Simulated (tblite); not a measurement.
# SiNH2Cl2O (SMILES [NH][Si](O)(Cl)Cl) at IPEA1-xTB

What is the vertical doublet–quartet gap of SiNH2Cl2O at IPEA1-xTB? 

The calculation is run with tblite 0.8.0.

32 further runs of the same task are left out: 32 set aside as unsound or not needed.

### Step 1. The molecule

SiNH2Cl2O has 7 atoms, charge 0, and is taken as a doublet. As SMILES, `[NH][Si](O)(Cl)Cl`. The shape is that of a GFN2-xTB optimisation. This is one conformer, not always the lowest.

Bond lengths: N1–Si2 1.682 Å, Si2–O3 1.612 Å, Si2–Cl4 2.033 Å, Si2–Cl5 2.038 Å, N1–H6 1.006 Å, O3–H7 0.954 Å. Angles: N1–Si2–O3 111.1°, N1–Si2–Cl4 112.4°, N1–Si2–Cl5 111.1°, O3–Si2–Cl4 106.8°, O3–Si2–Cl5 107.4°, Cl4–Si2–Cl5 107.9°, Si2–N1–H6 126.0°, Si2–O3–H7 121.2°.

### Step 2. Energy and forces at IPEA1-xTB

File geom.xyz:

```xyz
7

N     -0.556480     0.675520     1.122930
Si    -0.026580    -0.037970    -0.305520
O      1.173230    -1.077630    -0.024480
Cl    -1.498350    -1.079690    -1.244070
Cl     0.675210     1.364310    -1.607970
H     -1.300650     1.346370     1.208100
H      1.533630    -1.190920     0.851000
```

File calc.py:

```python
import json
import numpy as np
from ase.io import read
from tblite.ase import TBLite
from ase.units import kcal, mol as mol_
from ase.units import Debye

atoms = read("geom.xyz")
start = atoms.get_positions()

atoms.calc = TBLite(
    method="IPEA1-xTB",
    multiplicity=2,
    accuracy=0.1,
    spin_polarization=1.0,
)
print(f"Potential energy: {atoms.get_potential_energy() / (kcal / mol_):.6f} kcal/mol")
print(f"Dipole: {np.linalg.norm(atoms.get_dipole_moment()) / Debye:.4f} D")
for a, q in zip(atoms, atoms.get_charges()):
    print(f"{a.symbol}{a.index + 1} {q:+.4f}")
print("Forces (eV/angstrom):")
for a, F in zip(atoms, atoms.get_forces()):
    print(f"{a.symbol:<2} {F[0]:11.6f} {F[1]:11.6f} {F[2]:11.6f}")
json.dump(dict(energy=atoms.get_potential_energy(), forces=atoms.get_forces().tolist(), dipole=atoms.get_dipole_moment().tolist(), charges=atoms.get_charges().tolist(),
               symbols=atoms.get_chemical_symbols(), start=start.tolist(), final=atoms.positions.tolist()), open("results.json", "w"))
```

The run is started by

```console
python calc.py
```

Output:

```text
------------------------------------------------------------
  cycle        total energy    energy error   density error
------------------------------------------------------------
      1     -19.94536470697  -2.0065481E+01   4.9887891E-01
      2     -20.22922680888  -2.8386210E-01   3.0385359E-01
      3     -20.46104685503  -2.3182005E-01   1.8437574E-01
      4     -20.46890424888  -7.8573938E-03   6.5801157E-02
      5     -20.48403366059  -1.5129412E-02   3.1419759E-02
      6     -20.48876089023  -4.7272296E-03   1.3328164E-02
      7     -20.48884429718  -8.3406950E-05   6.2188868E-03
      8     -20.48890315870  -5.8861526E-05   2.5113973E-03
      9     -20.48891515224  -1.1993534E-05   4.9537066E-04
     10     -20.48891563861  -4.8637477E-07   2.4687849E-04
     11     -20.48891573935  -1.0073965E-07   5.3873295E-05
     12     -20.48891574040  -1.0461498E-09   2.9812201E-05
     13     -20.48891574081  -4.1444537E-10   8.0281654E-06
     14     -20.48891574083  -1.2235546E-11   1.7992250E-06
------------------------------------------------------------

 total:                                   0.013 sec
Potential energy: -12856.988737 kcal/mol
Dipole: 2.6586 D
N1 -0.2692
Si2 +0.3574
O3 -0.3061
Cl4 -0.1120
Cl5 -0.1063
H6 +0.1877
H7 +0.2486
Forces (eV/angstrom):
N    -0.241557    0.134182   -0.784566
Si    0.767997   -0.926548   -1.461482
O    -1.086505    1.097356    0.529475
Cl    0.731098    0.612902    0.529915
Cl   -0.457445   -0.698206    0.772325
H    -0.255245    0.329672    0.691618
H     0.541657   -0.549358   -0.277284
```

Run time: 0.75 s. Hardware: 1 thread of Intel Xeon at 2.70GHz, shared host; peak memory 0.091 GiB.

### Step 3. The quartet, same level

geom.xyz is that of step 2.

File calc.py:

```python
import json
import numpy as np
from tblite.interface import Calculator
from tblite.interface import symbols_to_numbers

symbols = list(map(str, np.loadtxt("geom.xyz", skiprows=2, usecols=0, dtype=str, ndmin=1)))
numbers = np.array(symbols_to_numbers(symbols))
positions = np.loadtxt("geom.xyz", skiprows=2, usecols=(1, 2, 3), ndmin=2) / 0.52917721

xtb = Calculator("IPEA1-xTB", numbers, positions, charge=0, uhf=3)
xtb.set("verbosity", 0)
xtb.set("accuracy", 0.1)
xtb.add("spin-polarization", 1.0)
sp = xtb.singlepoint()

print(f"total energy: {sp.get('energy') * 627.5095:.8f} kcal/mol")
eps = np.atleast_2d(sp.get("orbital-energies")) * 27.211386
occ = np.atleast_2d(sp.get("orbital-occupations"))
filled = occ.sum(axis=0) if eps.shape[0] == 1 else occ[0]
homo = np.nonzero(filled > 0.5)[0].max()
print(f"HOMO {eps[0, homo]:.4f} eV")
if homo + 1 < eps.shape[1]:
    print(f"LUMO {eps[0, homo + 1]:.4f} eV, gap {eps[0, homo + 1] - eps[0, homo]:.4f} eV")
mu = sp.get("dipole") * 2.541746
print(f"dipole: {np.linalg.norm(mu):.4f} D, components " + " ".join(f"{c:.4f}" for c in mu))
q = sp.get("charges")
g = sp.get("gradient")
print("atom     charge      dE/dx        dE/dy        dE/dz   (Eh/bohr)")
for i, s in enumerate(symbols):
    print(f"{s:<2}{i + 1:<3} {q[i]:9.4f} {g[i, 0]:12.7f} {g[i, 1]:12.7f} {g[i, 2]:12.7f}")
print(f"gradient norm {np.linalg.norm(g):.6f} Eh/bohr")
out = {k: np.asarray(sp.get(k)).tolist() for k in ("energy", "gradient", "charges", "dipole", "orbital-energies", "orbital-occupations")}
out.update(symbols=symbols, positions=(positions * 0.529177210903).tolist())
json.dump(out, open("results.json", "w"))
```

The run is started by

```console
python calc.py
```

Output:

```text
total energy: -12716.45090437 kcal/mol
HOMO -6.1268 eV
LUMO -4.7167 eV, gap 1.4101 eV
dipole: 1.9503 D, components -0.8891 1.0580 1.3762
atom     charge      dE/dx        dE/dy        dE/dz   (Eh/bohr)
N 1     -0.1830    0.0228246   -0.0218652   -0.0078328
Si2      0.3920   -0.0406032    0.0444351    0.0520883
O 3     -0.3172    0.0242555   -0.0238585   -0.0097717
Cl4     -0.0581   -0.0084017   -0.0099353   -0.0058070
Cl5     -0.0619    0.0084889    0.0082460   -0.0090530
H 6      0.0733    0.0053653   -0.0087812   -0.0234880
H 7      0.1550   -0.0119294    0.0117592    0.0038642
gradient norm 0.100139 Eh/bohr
```

Wall time 0.16 s (1 thread of Intel Xeon at 2.70GHz, shared host).

### Step 4. What came out

At IPEA1-xTB:

```
                                        quantity         value
                           doublet: total energy  -20.48892 Eh
                          doublet: dipole moment        2.66 D
               doublet: largest force on an atom    1.893 eV/Å
                           quartet: total energy  -20.26495 Eh
                          quartet: dipole moment        1.95 D
  quartet: HOMO energy (as the program lists it)      -6.13 eV
  quartet: LUMO energy (as the program lists it)      -4.72 eV
               quartet: largest force on an atom    4.093 eV/Å
vertical energy of the quartet above the doublet      6.094 eV
```

What this shows: At this shape the quartet lies 6.09 eV (588 kJ/mol) above the doublet. The largest force (doublet) is 1.89 eV/Å: the shape isn't a stationary point for this species at this level. Mulliken charges (doublet) run from -0.31 on O3 to +0.36 on Si2.
